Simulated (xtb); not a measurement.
**C2H4AlFSi (SMILES [F][Al]1[CH]=[C]1[SiH3]): GFN0-xTB**

Aim: the bond dissociation energy of C2H4AlFSi at GFN0-xTB, from 3 runs. 

The calculation is run with xtb 6.7.1 later snapshot.

**1. The structure to begin with**

C2H4AlFSi: 9 atoms, total charge 0, spin state singlet. SMILES: `[F][Al]1[CH]=[C]1[SiH3]`. The shape comes from GFN2-xTB, which is rough for such elements, and wasn't checked as a minimum. The run starts from this shape.

Bond lengths: F1–Al2 1.652 Å, Al2–C3 1.918 Å, Al2–C4 1.934 Å, C3–C4 1.403 Å, C4–Si5 1.891 Å, C3–H6 1.091 Å, Si5–H7 1.465 Å, Si5–H8 1.466 Å, Si5–H9 1.467 Å. Some angles: F1–Al2–C3 157.0°, F1–Al2–C4 160.2°, C3–Al2–C4 42.7°, Al2–C3–C4 69.2°, Al2–C4–C3 68.0°, Al2–C4–Si5 165.8°, C3–C4–Si5 126.1°, Al2–C3–H6 168.1°, C4–C3–H6 122.6°, C4–Si5–H7 108.3°.

**2. A geometry optimisation at GFN0-xTB**

Contents of .CHRG:

```
0
```

Contents of .UHF:

```
0
```

Contents of coord:

```
$coord
      5.188809992997     -5.080169638093     -0.700275810003  f
      3.385312071438     -2.542569808900     -0.456841290628  al
      2.604968565535      0.992635338743     -0.284857316026  c
      0.402908507031     -0.468463106295     -0.061000359303  c
     -2.920344958474      0.778737238697      0.355948812835  si
      2.583841427462      3.053570650260     -0.218301161917  h
     -4.397468281049     -1.122157167325      1.721351526922  h
     -4.008071315809      1.241058735087     -2.149582364023  h
     -2.839974906394      3.147338860564      1.793595756666  h
$end
```

Command:

```sh
$ xtb -o --gfn 0 -- coord | tee out.txt
```

The log of the run:

```text
* xtb version 6.7.1
   ID    Z sym.   atoms
    1    9 f      1
    2   13 al     2
    3    6 c      3, 4
    4   14 si     5
    5    1 h      6-9

           -------------------------------------------------
          |                Calculation Setup                |
           -------------------------------------------------

          program call               : xtb -o --gfn 0 -- coord
          coordinate file            : coord
          omp threads                :                     1

           -------------------------------------------------
          |                 G F N 0 - x T B                 |
           -------------------------------------------------

      * Hamiltonian:
        H0-scaling (s, p, d)           2.000000    2.486800    2.270000
        zeta-weighting                 1.000000
      * Dispersion:
        s8                             2.850000
        a1                             0.800000
        a2                             4.600000
        s9                             0.000000
      * Repulsion:
        kExp                           1.500000
        rExp                           1.000000
      * Coulomb:
        alpha                          0.000000
        third order                    atomic
        anisotropic                    false
      * Polar bond correction:
        rad-shift                      0.053700
        strength                      -0.012900
        en-exp                         3.484700
        en-scale                       0.509700

          ...................................................
          :                      SETUP                      :
          :.................................................:
          :  # basis functions                  40          :
          :  # atomic orbitals                  38          :
          :  # shells                           20          :
          :  # electrons                        26          :
          :  electronic temp.          300.0000000     K    :
          :  accuracy                    1.0000000          :
          :  -> integral cutoff          0.2500000E+02      :
          :  -> integral neglect         0.1000000E-07      :
          ...................................................
  Checking positiv definite overlap ...  done.

         #    Occupation            Energy/Eh            Energy/eV
      -------------------------------------------------------------
         1        2.0000           -0.8301684             -22.5900
       ...           ...                  ...                  ...
         7        2.0000           -0.4760315             -12.9535
         8        2.0000           -0.4564857             -12.4216
         9        2.0000           -0.4560632             -12.4101
[... 8 lines of this table left out ...]
        18                         -0.2145667              -5.8387
       ...                                ...                  ...
        38                          1.2259907              33.3609
      -------------------------------------------------------------
                  HL-Gap            0.0777785 Eh            2.1165 eV
             Fermi-level            0.0000000 Eh            0.0000 eV

 EHT (total)                   0 d,  0 h,  0 min,  0.003 sec
 EHT setup                      ...        0 min,  0.000 sec (  2.241%)
 Coordination number            ...        0 min,  0.000 sec (  0.815%)
 EEQ model density              ...        0 min,  0.000 sec (  0.902%)
 D4 Dispersion                  ...        0 min,  0.000 sec (  3.669%)
 Integral evaluation            ...        0 min,  0.001 sec ( 27.837%)
 Cholesky factorization         ...        0 min,  0.000 sec (  1.790%)
 Zeroth order Hamiltonian       ...        0 min,  0.000 sec ( 14.520%)
 Gradient calculation           ...        0 min,  0.001 sec ( 44.622%)

         :::::::::::::::::::::::::::::::::::::::::::::::::::::
         ::                     SUMMARY                     ::
         :::::::::::::::::::::::::::::::::::::::::::::::::::::
         :: total energy             -13.381175535758 Eh    ::
         :: gradient norm              0.018655983035 Eh/a0 ::
         :: HOMO-LUMO gap              2.116460259831 eV    ::
         ::.................................................::
         :: H0 energy                -13.400649768183 Eh    ::
         :: repulsion energy           0.129870487219 Eh    ::
         :: electrostat energy        -0.108225853574 Eh    ::
         :: -> Gsolv                   0.000000000000 Eh    ::
         ::    -> Gsasa                0.000000000000 Eh    ::
         ::    -> Gshift               0.000000000000 Eh    ::
         :: dispersion energy         -0.002170401220 Eh    ::
         :: short-range corr.         -0.000000000000 Eh    ::
         :: add. restraining           0.000000000000 Eh    ::
         :: total charge              -0.000000000000 e     ::
         :::::::::::::::::::::::::::::::::::::::::::::::::::::

      -----------------------------------------------------------
     |                   =====================                   |
     |                        A N C O P T                        |
     |                   =====================                   |
     |               Approximate Normal Coordinate               |
     |                Rational Function Optimizer                |
      -----------------------------------------------------------

[... 11 lines left out ...]
          :   energy convergence         0.5000000E-05 Eh   :
          :   grad. convergence          0.1000000E-02 Eh/α :
[... 20 lines left out ...]
 * total energy  :   -13.3811755 Eh     change        0.0000000E+00 Eh
[... 8 lines left out ...]
 * total energy  :   -13.3821492 Eh     change       -0.9736729E-03 Eh
[... 8 lines left out ...]
 * total energy  :   -13.3825856 Eh     change       -0.4364100E-03 Eh
[... 8 lines left out ...]
 * total energy  :   -13.3827186 Eh     change       -0.1329913E-03 Eh
[... 8 lines left out ...]
 * total energy  :   -13.3828989 Eh     change       -0.1803228E-03 Eh
[... 8 lines left out ...]
 * total energy  :   -13.3829748 Eh     change       -0.7588071E-04 Eh
[... 8 lines left out ...]
 * total energy  :   -13.3830590 Eh     change       -0.8422066E-04 Eh
[... 8 lines left out ...]
 * total energy  :   -13.3831921 Eh     change       -0.1330411E-03 Eh
[... 8 lines left out ...]
 * total energy  :   -13.3833390 Eh     change       -0.1468956E-03 Eh
[... 8 lines left out ...]
 * total energy  :   -13.3834482 Eh     change       -0.1092586E-03 Eh
[... 8 lines left out ...]
 * total energy  :   -13.3834922 Eh     change       -0.4393499E-04 Eh
[... 8 lines left out ...]
 * total energy  :   -13.3835160 Eh     change       -0.2384768E-04 Eh
[... 8 lines left out ...]
 * total energy  :   -13.3835226 Eh     change       -0.6575597E-05 Eh
[... 8 lines left out ...]
 * total energy  :   -13.3835297 Eh     change       -0.7128705E-05 Eh
[... 8 lines left out ...]
 * total energy  :   -13.3835313 Eh     change       -0.1613744E-05 Eh
[... 4 lines left out ...]
   *** GEOMETRY OPTIMIZATION CONVERGED AFTER 15 ITERATIONS ***
[... 2 lines left out ...]
 total energy gain   :        -0.0023558 Eh       -1.4783 kcal/mol
[... 15 lines left out ...]
 final structure:
[... 35 lines left out ...]
          |                Final Singlepoint                |
[... 31 lines left out ...]
 EHT (total)                   0 d,  0 h,  0 min,  0.003 sec
 EHT setup                      ...        0 min,  0.000 sec (  1.420%)
 Coordination number            ...        0 min,  0.000 sec (  0.555%)
 EEQ model density              ...        0 min,  0.000 sec (  0.926%)
 D4 Dispersion                  ...        0 min,  0.000 sec (  3.426%)
 Integral evaluation            ...        0 min,  0.001 sec ( 28.474%)
 Cholesky factorization         ...        0 min,  0.000 sec (  0.843%)
 Zeroth order Hamiltonian       ...        0 min,  0.000 sec ( 11.978%)
 Gradient calculation           ...        0 min,  0.001 sec ( 47.523%)

         :::::::::::::::::::::::::::::::::::::::::::::::::::::
         ::                     SUMMARY                     ::
         :::::::::::::::::::::::::::::::::::::::::::::::::::::
         :: total energy             -13.383531330162 Eh    ::
         :: gradient norm              0.000760083582 Eh/a0 ::
         :: HOMO-LUMO gap              2.150685210184 eV    ::
         ::.................................................::
         :: H0 energy                -13.406941000599 Eh    ::
         :: repulsion energy           0.134180187489 Eh    ::
         :: electrostat energy        -0.108578640939 Eh    ::
         :: -> Gsolv                   0.000000000000 Eh    ::
         ::    -> Gsasa                0.000000000000 Eh    ::
         ::    -> Gshift               0.000000000000 Eh    ::
         :: dispersion energy         -0.002191876112 Eh    ::
         :: short-range corr.         -0.000000000000 Eh    ::
         :: add. restraining           0.000000000000 Eh    ::
         :: total charge               0.000000000000 e     ::
         :::::::::::::::::::::::::::::::::::::::::::::::::::::

           -------------------------------------------------
          |                Property Printout                |
           -------------------------------------------------

    * Orbital Energies and Occupations

         #    Occupation            Energy/Eh            Energy/eV
      -------------------------------------------------------------
         1        2.0000           -0.8301038             -22.5883
         2        2.0000           -0.6331789             -17.2297
         3        2.0000           -0.6086382             -16.5619
[... 20 lines of this table left out ...]
        24                         -0.0997148              -2.7134
       ...                                ...                  ...
        38                          1.3236388              36.0180
      -------------------------------------------------------------
                  HL-Gap            0.0790362 Eh            2.1507 eV
             Fermi-level            0.0000000 Eh            0.0000 eV

     #   Z          covCN         q      C6AA      α(0)
     1   9          0.672    -0.257    11.908     3.977
     2  13          2.360     0.372   147.470    24.408
     3   6          2.763    -0.208    35.342     9.705
[... 5 lines of this table left out ...]
     9   1          0.920    -0.092     5.291     3.597

 Mol. C6AA /au·bohr⁶  :       2206.693416
 Mol. C8AA /au·bohr⁸  :     104029.911660
 Mol. α(0) /au        :         82.413913

Wiberg/Mayer (AO) data.
largest (>0.10) Wiberg bond orders for each atom

 ---------------------------------------------------------------------------
     #   Z sym  total        # sym  WBO       # sym  WBO       # sym  WBO
 ---------------------------------------------------------------------------
     1   9      1.072 --     2      1.030
     2  13      2.830 --     1      1.030     3      0.873     4      0.860
     3   6      3.706 --     4      1.722     6      0.978     2      0.873
                             5      0.110
     4   6      3.681 --     3      1.722     5      1.042     2      0.860
     5  14      3.912 --     4      1.042     9      0.896     7      0.894
                             8      0.894     3      0.110
     6   1      1.004 --     3      0.978
     7   1      0.911 --     5      0.894
     8   1      0.911 --     5      0.894
     9   1      0.907 --     5      0.896
 ---------------------------------------------------------------------------

Topologies differ in total number of bonds
Writing topology from bond orders to xtbtopo.mol

 dipole moment from electron density (au)
     X       Y       Z
   1.2429  -1.1741  -1.4607  total (Debye):    5.716

           -------------------------------------------------
          |                Geometry Summary                 |
           -------------------------------------------------

      molecular mass/u    :      102.1186752
   center of mass at/Å    :        0.7059352      -0.6592007      -0.1981135
  moments of inertia/u·Å² :        0.4034519E+02   0.4002821E+03   0.4285810E+03
rotational constants/cm⁻¹ :        0.4178350E+00   0.4211438E-01   0.3933359E-01

 * 9 selected distances

     #   Z          #   Z                                           value/Å
     1   9          2  13                                         1.6526048
     2  13          3   6                                         1.9129257
     2  13          4   6                                         1.9240527 (max)
     3   6          4   6                                         1.4069751
     4   6          5  14                                         1.8594907
     3   6          6   1                                         1.0987679 (min)
     5  14          7   1                                         1.4565851
     5  14          8   1                                         1.4556593
     5  14          9   1                                         1.4559722

 * 6 distinct bonds (by element types)

   Z      Z             #   av. dist./Å        max./Å        min./Å
   1 H    6 C           1     1.0987679     1.0987679     1.0987679
   6 C    6 C           1     1.4069751     1.4069751     1.4069751
   6 C   13 Al          2     1.9184892     1.9240527     1.9129257
   9 F   13 Al          1     1.6526048     1.6526048     1.6526048
   1 H   14 Si          3     1.4560722     1.4565851     1.4556593
   6 C   14 Si          1     1.8594907     1.8594907     1.8594907

optimized geometry written to: xtbopt.coord

           -------------------------------------------------
          | TOTAL ENERGY              -13.383531330162 Eh   |
          | GRADIENT NORM               0.000760083582 Eh/α |
          | HOMO-LUMO GAP               2.150685210184 eV   |
           -------------------------------------------------

------------------------------------------------------------------------
------------------------------------------------------------------------
 total:
 * wall-time:     0 d,  0 h,  0 min,  0.063 sec
 *  cpu-time:     0 d,  0 h,  0 min,  0.063 sec
 * ratio c/w:     0.999 speedup
 SCF:
 * wall-time:     0 d,  0 h,  0 min,  0.003 sec
 *  cpu-time:     0 d,  0 h,  0 min,  0.003 sec
 * ratio c/w:     0.993 speedup
 ANC optimizer:
 * wall-time:     0 d,  0 h,  0 min,  0.048 sec
 *  cpu-time:     0 d,  0 h,  0 min,  0.048 sec
 * ratio c/w:     0.999 speedup
```

Standard error:

```text
normal termination of xtb
```

Wall time 0.079 s (1 thread of Arm Neoverse N1, shared host).

Steps, from the record of the run:

```
step  energy from the first frame kept (eV)
   0                                 0.0000
   1                                -0.0265
   2                                -0.0384
   3                                -0.0420
   4                                -0.0469
   5                                -0.0490
   6                                -0.0513
   7                                -0.0549
   8                                -0.0589
   9                                -0.0618
  10                                -0.0630
  11                                -0.0637
  12                                -0.0639
  13                                -0.0641
  14                                -0.0641
```

After the run. Bond lengths: F1–Al2 1.653 Å, Al2–C3 1.913 Å, Al2–C4 1.924 Å, C3–C4 1.407 Å, C4–Si5 1.859 Å, C3–H6 1.099 Å, Si5–H7 1.457 Å, Si5–H8 1.456 Å, Si5–H9 1.456 Å. Some angles: F1–Al2–C3 142.0°, F1–Al2–C4 151.5°, C3–Al2–C4 43.0°, Al2–C3–C4 68.9°, Al2–C4–C3 68.1°, Al2–C4–Si5 170.4°, C3–C4–Si5 121.5°, Al2–C3–H6 173.7°, C4–C3–H6 117.4°, C4–Si5–H7 109.1°.

(Continued in part 2 of 2.)
